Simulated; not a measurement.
# Lu2PN: how the settings move a single-point run

How sensitive is a single-point run of Lu2PN to its settings? A reference run comes first, then two runs with altered input. The cell is built on a prototype (ordering on rocksalt) and needn't be the phase found in nature.

Program: an electronic-structure code. Level of theory: reference: DFT, PBE, plane waves, PAW. These are calculated values, not measurements.

1 further run of the same task is left out (for a known fault of the program).

## 1. The structure to begin with

It takes space group R-3m (No. 166, trigonal). The conventional cell has a = 3.585 Å, b = 3.585 Å, c = 18.099 Å, α = 90.00°, β = 90.00°, γ = 120.00°. Around N (site symmetry -3m) lie 6 Lu at 2.45 Å. P (site symmetry -3m) has 6 Lu at 2.68 Å as nearest neighbours. Lu (site symmetry 3m) is surrounded by 3 N at 2.45 Å and 3 P at 2.68 Å.

Coordinates:

```
N P Lu
1.0
     1.79246    1.03488    6.03304
    -1.79246    1.03488    6.03304
     0.00000   -2.06976    6.03304
N P Lu
1 1 2
Direct
  0.00000 0.00000 0.00000
  0.50000 0.50000 0.50000
  0.26084 0.26084 0.26084
  0.73916 0.73916 0.73916
```

## 2. Baseline

Input file input.yaml:

```yaml
crystal:
  lattice:
    - [1.7924633145, 1.0348791771, 6.0330353937]
    - [-1.7924633145, 1.0348791771, 6.0330353937]
    - [0.0, -2.0697583543, 6.0330353937]
  atoms:
    - { symbol: "N", position: [1.0, 0.0, 0.0] }
    - { symbol: P, position: [0.5, 0.5, 0.5] }
    - { symbol: Lu, position: [0.2608427802, 0.2608427802, 0.2608427802] }
    - { symbol: Lu, position: [0.7391572198, 0.7391572198, 0.7391572198] }
kpoints:
  mp_grid: { grid: [6, 6, 6] }
hamiltonian:
  xc: pbe
scf:
  occupations: { method: fermi_dirac, width: 0.02 }
  n_extra_bands: 5
output:
  forces: true
  stress: true
  eigenvalues: true
```

Run with:

```
$ dft run input.yaml --threads 4 --pin off --max-ram 3686MiB --backend cpu --events-out ev --progress --plain --runs-dir out
```

Excerpt of the output:

```text
[...]
Basis set: ecut = 420 eV, 1293 PW (Γ), FFT grids on a1−a3, a2−a3, a3, exchange–correlation on 48×48×90 points (8 copies of the dense FFT grid, shifted against one another)
[...]
k-points: 32 of 216
[...]
SCF iter   1: F=—  HF=-30610.535477 eV  |F-HF|=—  |Δ(HF+E_count)|=         —  Δρ=4.22e-3  dr2=3.04e-2  ethr=1.77e-3  ⟨swp⟩=7.2  Hψ=5478  notcnv=0
preconditioner: auto → Kerker (q_TF=auto, 2.678 Å⁻¹)  [metal: Δε(μ)=0.028 eV  Ē_g=12.591 eV  σ=0.020 eV  W_gap=0.33  n_scr=28 (ndim 8)  ℏωp=33.9 eV  f_vac=0.000  D(μ)=2.12/eV (n_scr^D=16)]
SCF iter   2: F=—  HF=-30610.526906 eV  |F-HF|=—  |Δ(HF+E_count)|=   8.57e-3  Δρ=1.87e-3  dr2=7.58e-3  ethr=5.07e-5  ⟨swp⟩=3.3  Hψ=3034  notcnv=0  defer=29
[...]
SCF iter   8: F=—  HF=-30610.525233 eV  |F-HF|=—  |Δ(HF+E_count)|=   2.55e-7  Δρ=1.89e-5  dr2=3.32e-7  ethr=2.43e-9  ⟨swp⟩=2.3  Hψ=2195  notcnv=0  defer=29
SCF iter   9: F=-30610.525233 eV  HF=-30610.525233 eV  |F-HF|=5.61e-8  |Δ(HF+E_count)|=   3.11e-8  Δρ=1.21e-5  dr2=9.11e-8  ethr=1.67e-10  ⟨swp⟩=13.4  Hψ=8122  notcnv=0
[...]
SCF converged after 9 iterations
Free energy (F): -30610.525233 eV
[...]
E sigma→0 (E₀):  -30610.524123 eV
[...]
Fermi energy:    14.803690 eV
[...]
  P = ⅓ Tr σ = 1.2605 GPa (12.605 kbar)
[...]
```

Run time: 1.7 s. Hardware: 4 threads of Arm Neoverse V1, shared host; peak memory 0.4 GiB.

## 3. Changed: occupations.method cold, occupations.width 0.05

Edit input.yaml of step 2 so:

```diff
@@ -15,3 +15,3 @@
 scf:
-  occupations: { method: fermi_dirac, width: 0.02 }
+  occupations: { method: cold, width: 0.05 }
   n_extra_bands: 5
```

Run with:

```
$ dft run input.yaml --threads 4 --pin off --max-ram 3686MiB --backend cpu --events-out ev --progress --plain --runs-dir out
```

What it wrote (excerpt; [...] marks lines left out):

```text
Warning: RAYON_NUM_THREADS=4 ignored (pool sized by the plan → 4); use --threads N
[...]
scf.n_extra_bands = 5 over 30 filled bands (N_el = 60.0): the run solves 35 bands
[...]
Pseudopotentials: kind: paw
Pseudopotential: N, paw, valence charge 5, recommended cutoff 420 eV (normal), N.paw
Pseudopotential: P, paw, valence charge 5, recommended cutoff 420 eV (normal), P.paw
Pseudopotential: Lu, paw, valence charge 25, recommended cutoff 420 eV (normal), Lu.paw
Functional definition: PBE
[...]
Crystal: 4 atoms, lattice volume = 67.147 Å³
Basis set: ecut = 420 eV, 1293 PW (Γ), FFT grids on a1−a3, a2−a3, a3, exchange–correlation on 48×48×90 points (8 copies of the dense FFT grid, shifted against one another)
Bands: 35, of which v1, the nominal top of the filled ones, is band 30 counted from 1 (29 counted from 0)
Symmetry: 12 space group operations
Space group: R-3m (ITA 166), of the structure as read, at distance tolerance 4.1e-5 Å
k-points: 32 of 216
[...]
SCF iter   1: F=—  HF=-30610.533997 eV  |F-HF|=—  |Δ(HF+E_count)|=         —  Δρ=4.25e-3  dr2=3.10e-2  ethr=1.77e-3  ⟨swp⟩=7.0  Hψ=5416  notcnv=0
[...]
SCF iter   8: F=-30610.523829 eV  HF=-30610.523829 eV  |F-HF|=2.25e-9  |Δ(HF+E_count)|=   1.40e-8  S|Δr|=    0.00e0  Δρ=9.91e-6  dr2=5.31e-8  ethr=1.67e-10  ⟨swp⟩=13.7  Hψ=8355  notcnv=0
[...]
SCF converged after 8 iterations
Stability not checked: this state was not tested for a lower state beside it, because cold or Methfessel-Paxton smearing, or corrected tetrahedra, fill the levels in a way that the test cannot read (fill_not_monotonic; see scf.lower_state_search)
Free energy (F): -30610.523829 eV
[...]
E sigma→0 (E₀):  -30610.523701 eV
Entropy (-TS):   -0.000384 eV (-0.096 meV/atom)
Fermi energy:    14.800506 eV
[...]
--- Forces (eV/Å), atoms counted from 1 ---
  atom   1  N     -0.00000000     0.00000000    -0.00000000
  atom   2  P      0.00000000     0.00000000    -0.00000000
  atom   3  Lu     0.00000000    -0.00000000     0.05615680
  atom   4  Lu     0.00000000     0.00000000    -0.05615680
[...]
--- Stress (GPa, compression-positive) ---
        0.890246       0.000000       0.000000
        0.000000       0.890246      -0.000000
        0.000000      -0.000000       1.874546
  P = ⅓ Tr σ = 1.2183 GPa (12.183 kbar)
--- Band table (eV; the first three rows and the last of 32) ---
[...]
```

Wall time 1.6 s (4 threads of Arm Neoverse V1, shared host); peak memory 0.4 GiB.

Changing the smearing hardly moves the energy: +0.1 meV/atom. Cost: 8 SCF cycles against 9.

## 4. Changing settings: xc pbesol

Edit input.yaml of step 2 so:

```diff
@@ -13,3 +13,3 @@
 hamiltonian:
-  xc: pbe
+  xc: pbesol
 scf:
```

Run with:

```
$ dft run input.yaml --threads 4 --pin off --max-ram 3686MiB --backend cpu --events-out ev --progress --plain --runs-dir out
```

What it wrote (excerpt; [...] marks lines left out):

```text
Warning: RAYON_NUM_THREADS=4 ignored (pool sized by the plan → 4); use --threads N
[...]
scf.n_extra_bands = 5 over 30 filled bands (N_el = 60.0): the run solves 35 bands
[...]
Pseudopotentials: kind: paw
Pseudopotential: N, paw, valence charge 5, recommended cutoff 420 eV (normal), N.paw
Pseudopotential: P, paw, valence charge 5, recommended cutoff 420 eV (normal), P.paw
Pseudopotential: Lu, paw, valence charge 25, recommended cutoff 420 eV (normal), Lu.paw
Functional definition: PBEsol
[...]
Crystal: 4 atoms, lattice volume = 67.147 Å³
Basis set: ecut = 420 eV, 1293 PW (Γ), FFT grids on a1−a3, a2−a3, a3, exchange–correlation on 48×48×90 points (8 copies of the dense FFT grid, shifted against one another)
Bands: 35, of which v1, the nominal top of the filled ones, is band 30 counted from 1 (29 counted from 0)
Symmetry: 12 space group operations
[...]
k-points: 32 of 216
[...]
SCF iter   1: F=—  HF=-30347.907359 eV  |F-HF|=—  |Δ(HF+E_count)|=         —  Δρ=1.30e-2  dr2=1.55e-1  ethr=1.77e-3  ⟨swp⟩=7.1  Hψ=5478  notcnv=0
[...]
SCF iter   9: F=-30347.871865 eV  HF=-30347.871865 eV  |F-HF|=7.57e-8  |Δ(HF+E_count)|=   6.02e-8  Δρ=1.19e-5  dr2=9.35e-8  ethr=1.67e-10  ⟨swp⟩=12.3  Hψ=8083  notcnv=0
[...]
SCF converged after 9 iterations
Free energy (F): -30347.871865 eV
[...]
E sigma→0 (E₀):  -30347.871042 eV
Entropy (-TS):   -0.001646 eV (-0.411 meV/atom)
Fermi energy:    14.658735 eV
[...]
--- Forces (eV/Å), atoms counted from 1 ---
  atom   1  N      0.00000000     0.00000000    -0.00000000
  atom   2  P      0.00000000    -0.00000000     0.00000000
  atom   3  Lu     0.00000000    -0.00000000     0.13652618
  atom   4  Lu     0.00000000     0.00000000    -0.13652618
[...]
--- Stress (GPa, compression-positive) ---
       -4.120419       0.000000       0.000000
        0.000000      -4.120419      -0.000000
        0.000000      -0.000000      -2.992833
  P = ⅓ Tr σ = -3.7446 GPa (-37.446 kbar)
--- Band table (eV; the first three rows and the last of 32) ---
[...]
```

Run time: 1.8 s. Hardware: 4 threads of Arm Neoverse V1, shared host; peak memory 0.41 GiB.

Total energies don't compare across a change of functional; the pressure goes from 1.3 to -3.7 GPa and the largest force goes from 0.05 to 0.14 eV/Å. At this fixed cell a lower pressure means that this functional prefers a smaller volume than the reference.

## 5. Comparison

| run | ending | energy change | pressure (GPa) | gap (eV) | force (eV/Å) | cycles | time |
| --- | --- | --- | --- | --- | --- | --- | --- |
| reference | converged | 0 | 1.3 | 0.00 | 0.05 | 9 | 1.7 s |
| 1: occupations.method cold, occupations.width 0.05 | converged | +0.1 meV/atom (σ→0) | 1.2 | 0.00 | 0.06 | 8 | 1.6 s |
| 2: xc pbesol | converged | not comparable | -3.7 | 0.00 | 0.14 | 9 | 1.8 s |

Residual by cycle in the longest SCF loop of each run; runs are numbered as in the table. The quantity is the density residual dr2, in eV.

| cycle | reference | run 1 | run 2 |
| --- | --- | --- | --- |
| 1 | 0.0304 | 0.031 | 0.155 |
| 2 | 0.00758 | 0.00738 | 0.00409 |
| 3 | 0.00254 | 0.00124 | 0.00196 |
| 4 | 8.2e-4 | 3.9e-4 | 9.6e-4 |
| 5 | 2.0e-4 | 7.1e-5 | 2.6e-4 |
| 6 | 1.9e-5 | 7.0e-6 | 7.0e-5 |
| 7 | 1.5e-6 | 2.6e-7 | 1.5e-6 |
| 8 | 3.3e-7 | 5.3e-8 | 4.9e-7 |
| 9 | 9.1e-8 | - | 9.3e-8 |

What this shows: «occupations.method cold, occupations.width 0.05» moves the energy by +0.1 meV/atom. The pressure spans -3.7 to 1.3 GPa over the reference and the converged variants.
